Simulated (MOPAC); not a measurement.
# PM6-DH2X run of C2H8BN (SMILES CBNC), part 2 of 2

MOPAC 23.2.5. The steps go on from the part before.

### Step 3. The doublet cation: a single-point energy at PM6-DH2X

c2h8bn.mop reads:

```
DOUBLET UHF 1SCF DISP CHARGE=1 PM6-DH2X AUX(PRECISION=9) THREADS=1
C2H8BN charge 1

C     -1.823488 1     0.732147 1     0.310669 1
B     -0.285920 1     0.627914 1    -0.057760 1
N      0.348836 1    -0.609838 1     0.041548 1
C      1.769435 1    -0.783972 1    -0.284446 1
H     -2.275459 1    -0.202099 1     0.633920 1
H     -2.358873 1     1.095999 1    -0.568211 1
H     -1.933065 1     1.469893 1     1.107598 1
H      0.296343 1     1.602188 1    -0.411304 1
H     -0.129272 1    -1.441896 1     0.337839 1
H      2.231604 1     0.170366 1    -0.596339 1
H      2.339753 1    -1.153533 1     0.586137 1
H      1.907216 1    -1.499599 1    -1.114295 1
```

Launch:

```console
mopac c2h8bn.mop
```

c2h8bn.out:

```text
MOPAC v23.2.5
PM6-DH2X CALCULATION RESULTS

 *  PM6-DH2X   - CORRECT DISPERSION, HALOGEN AND HYDROGEN BOND TERMS USING PM6-DH2X
 *  DOUBLET    - SPIN STATE DEFINED AS A DOUBLET
 *  UHF        - UNRESTRICTED HARTREE-FOCK CALCULATION
 *
 *
 *
 *                 CHARGE ON SYSTEM = +1
 *
 *
 *
 *  1SCF       - DO 1 SCF AND THEN STOP
 *  THREADS=1  - MULTI-THREADING NOT USED
 *  AUX        - OUTPUT AUXILIARY INFORMATION
 *  DISP       - PRINT DISPERSION AND HYDROGEN BOND ENERGIES
DOUBLET UHF 1SCF DISP CHARGE=1 PM6-DH2X AUX(PRECISION=9) THREADS=1
 C2H8BN charge 1

   ATOM   CHEMICAL          X               Y               Z
  NUMBER   SYMBOL      (ANGSTROMS)     (ANGSTROMS)     (ANGSTROMS)

     1       C         -1.82348800  *   0.73214700  *   0.31066900  *
     2       B         -0.28592000  *   0.62791400  *  -0.05776000  *
     3       N          0.34883600  *  -0.60983800  *   0.04154800  *
     4       C          1.76943500  *  -0.78397200  *  -0.28444600  *
     5       H         -2.27545900  *  -0.20209900  *   0.63392000  *
     6       H         -2.35887300  *   1.09599900  *  -0.56821100  *
     7       H         -1.93306500  *   1.46989300  *   1.10759800  *
     8       H          0.29634300  *   1.60218800  *  -0.41130400  *
     9       H         -0.12927200  *  -1.44189600  *   0.33783900  *
    10       H          2.23160400  *   0.17036600  *  -0.59633900  *
    11       H          2.33975300  *  -1.15353300  *   0.58613700  *
    12       H          1.90721600  *  -1.49959900  *  -1.11429500  *

          CARTESIAN COORDINATES

    NO.       ATOM           X           Y           Z

     1         C         -1.8235      0.7321      0.3107
     2         B         -0.2859      0.6279     -0.0578
     3         N          0.3488     -0.6098      0.0415
     4         C          1.7694     -0.7840     -0.2844
     5         H         -2.2755     -0.2021      0.6339
     6         H         -2.3589      1.0960     -0.5682
     7         H         -1.9331      1.4699      1.1076
     8         H          0.2963      1.6022     -0.4113
     9         H         -0.1293     -1.4419      0.3378
    10         H          2.2316      0.1704     -0.5963
    11         H          2.3398     -1.1535      0.5861
    12         H          1.9072     -1.4996     -1.1143

           Empirical Formula: C2 H8 N B  =    12 atoms

      MOLECULAR POINT GROUP   :   Cs

 DOUBLET STATE CALCULATION

          UHF CALCULATION, NO. OF ALPHA ELECTRONS =   12
                           NO. OF BETA  ELECTRONS =   11

 -------------------------------------------------------------------------------
 DOUBLET UHF 1SCF DISP CHARGE=1 PM6-DH2X AUX(PRECISION=9) THREADS=1
 C2H8BN charge 1

     1SCF WAS SPECIFIED, SO BFGS WAS NOT USED
     SCF FIELD WAS ACHIEVED

                              PM6-DH2X CALCULATION

          FINAL HEAT OF FORMATION =        179.93398 KCAL/MOL =     752.84379 KJ/MOL

          TOTAL ENERGY            =     -13391.36790 KCAL/MOL = ELECTRONIC ENERGY + CORE-CORE REPULSION
          ENERGY OF ATOMS         =      13572.22642 KCAL/MOL
                              SUM =        180.85852 KCAL/MOL
          DISPERSION ENERGY       =         -0.42454 KCAL/MOL
          MM CORRECTION FOR >N-   =         -0.49999 KCAL/MOL
                              SUM =        179.93398 KCAL/MOL = FINAL HEAT OF FORMATION

          TOTAL ENERGY            =       -580.70467 EV
          ELECTRONIC ENERGY       =      -2083.24592 EV
          CORE-CORE REPULSION     =       1502.54124 EV
          COSMO AREA              =        112.11 SQUARE ANGSTROMS
          COSMO VOLUME            =         94.80 CUBIC ANGSTROMS

          IONIZATION POTENTIAL    =         16.298284 EV
          ALPHA SOMO LUMO (EV)    =        -16.298 -4.809
          BETA  SOMO LUMO (EV)    =        -16.306 -8.665
          NO. OF ALPHA ELECTRONS  =         12
          NO. OF BETA  ELECTRONS  =         11
          MOLECULAR WEIGHT        =         56.9019         POINT GROUP:  Cs

          MOLECULAR DIMENSIONS (Angstroms)

            Atom       Atom       Distance
            H    12    H     7     5.33877
            H    11    H     6     3.35297
            H     8    H     5     3.01994

          SCF CALCULATIONS        =          1

          WALL-CLOCK TIME         =      0.016 SECONDS
          COMPUTATION TIME        =      0.016 SECONDS

   ATOM   CHEMICAL          X               Y               Z
  NUMBER   SYMBOL      (ANGSTROMS)     (ANGSTROMS)     (ANGSTROMS)

     1       C         -1.82348800  *   0.73214700  *   0.31066900  *
     2       B         -0.28592000  *   0.62791400  *  -0.05776000  *
     3       N          0.34883600  *  -0.60983800  *   0.04154800  *
     4       C          1.76943500  *  -0.78397200  *  -0.28444600  *
     5       H         -2.27545900  *  -0.20209900  *   0.63392000  *
     6       H         -2.35887300  *   1.09599900  *  -0.56821100  *
     7       H         -1.93306500  *   1.46989300  *   1.10759800  *
     8       H          0.29634300  *   1.60218800  *  -0.41130400  *
     9       H         -0.12927200  *  -1.44189600  *   0.33783900  *
    10       H          2.23160400  *   0.17036600  *  -0.59633900  *
    11       H          2.33975300  *  -1.15353300  *   0.58613700  *
    12       H          1.90721600  *  -1.49959900  *  -1.11429500  *

                             CARTESIAN COORDINATES

   1    C       -1.823488000     0.732147000     0.310669000
   2    B       -0.285920000     0.627914000    -0.057760000
   3    N        0.348836000    -0.609838000     0.041548000
   4    C        1.769435000    -0.783972000    -0.284446000
   5    H       -2.275459000    -0.202099000     0.633920000
   6    H       -2.358873000     1.095999000    -0.568211000
   7    H       -1.933065000     1.469893000     1.107598000
   8    H        0.296343000     1.602188000    -0.411304000
   9    H       -0.129272000    -1.441896000     0.337839000
  10    H        2.231604000     0.170366000    -0.596339000
  11    H        2.339753000    -1.153533000     0.586137000
  12    H        1.907216000    -1.499599000    -1.114295000

           Empirical Formula: C2 H8 N B  =    12 atoms

      MOLECULAR POINT GROUP   :   Cs

          ALPHA EIGENVALUES
 -38.44176 -30.81461 -28.97299 -25.75189 -22.98182 -22.19204 -19.75515 -19.25144
 -18.75321 -17.89058 -17.52303 -16.29828  -4.80863  -4.72789  -2.80316  -1.68784
  -0.87727  -0.71285  -0.28925   0.20849   0.53500   1.53671   1.54184   2.66885

           BETA EIGENVALUES
 -36.81257 -30.41391 -28.79466 -25.21490 -22.54076 -20.59617 -19.73541 -19.13399
 -18.16455 -17.40164 -16.30577  -8.66482  -4.15011  -3.96877  -2.37807  -1.48957
  -0.77420  -0.55273  -0.06787   0.24952   0.61848   1.54961   1.55976   2.67883

              NET ATOMIC CHARGES AND DIPOLE CONTRIBUTIONS

  ATOM NO.   TYPE          CHARGE      No. of ELECS.   s-Pop       p-Pop
    1          C          -0.657530        4.6575     1.10515     3.55238
    2          B           0.284812        2.7152     1.06621     1.64897
    3          N           0.124348        4.8757     1.46372     3.41193
    4          C          -0.444825        4.4448     1.11180     3.33302
    5          H           0.178619        0.8214     0.82138
    6          H           0.221694        0.7783     0.77831
    7          H           0.221677        0.7783     0.77832
    8          H           0.079546        0.9205     0.92045
    9          H           0.258034        0.7420     0.74197
   10          H           0.230900        0.7691     0.76910
   11          H           0.251169        0.7488     0.74883
   12          H           0.251556        0.7484     0.74844
 DIPOLE           X         Y         Z       TOTAL
 POINT-CHG.     2.725    -1.576    -0.369     3.170
 HYBRID        -0.389    -0.797     0.266     0.926
 SUM            2.336    -2.373    -0.103     3.332

          ATOMIC ORBITAL ELECTRON POPULATIONS

     Atom    s        px        py        pz
    1  C   1.10515   1.14551   1.21335   1.19352
    2  B   1.06621   0.73156   0.69163   0.22578
    3  N   1.46372   1.12418   1.22748   1.06026
    4  C   1.11180   0.89208   1.25413   1.18682
    5  H   0.82138
    6  H   0.77831
    7  H   0.77832
    8  H   0.92045
    9  H   0.74197
   10  H   0.76910
   11  H   0.74883
   12  H   0.74844

                    (SZ)    =    0.500000
                    (S**2)  =    0.761033

          ATOMIC ORBITAL SPIN POPULATIONS

    Atom   Total    s     px     py     pz
         Atomic
    1  C  0.0115 -0.000 -0.001 -0.001  0.014
    2  B -0.0032 -0.003 -0.005 -0.028  0.032
    3  N  0.9646  0.052  0.096  0.076  0.741
    4  C -0.0362 -0.009 -0.048 -0.007  0.027
    5  H -0.0009 -0.001
    6  H  0.0084  0.008
    7  H  0.0081  0.008
    8  H -0.0045 -0.004
    9  H -0.0458 -0.046
   10  H  0.0016  0.002
   11  H  0.0478  0.048
   12  H  0.0485  0.049

 *                    *
 * JOB ENDED NORMALLY *
 *                    *

 TOTAL JOB TIME:             0.03 SECONDS

 == MOPAC DONE ==
```

Wall time 0.04 s (1 thread of Arm Neoverse N1, shared host).

### Step 4. Results

This closing draws on all 2 parts.

Level: PM6-DH2X.

| quantity | value |
| --- | --- |
| run 2, PM6-DH2X: heat of formation | -31.7 kcal/mol |
| run 2, PM6-DH2X: lowest harmonic wavenumber | 32i cm⁻¹ (imaginary) |
| run 2, PM6-DH2X: highest harmonic wavenumber | 2915 cm⁻¹ |
| doublet cation: total energy | -21.34050 Eh |
| doublet cation: HOMO energy (over α and β) | -16.30 eV |
| doublet cation: LUMO energy (over α and β) | -8.66 eV |
| doublet cation: dispersion energy | -1.78 kJ/mol |
| doublet cation: heat of formation | 179.9 kcal/mol |
| doublet cation: ⟨S²⟩ | 0.761 |
| vertical ionisation energy (to the doublet cation) | 9.177 eV |

What this shows: Removing an electron at fixed nuclei costs 9.18 eV (212 kcal/mol). 1 mode is imaginary (lowest 32i cm⁻¹); so small a value may be numerical noise or a very soft motion.
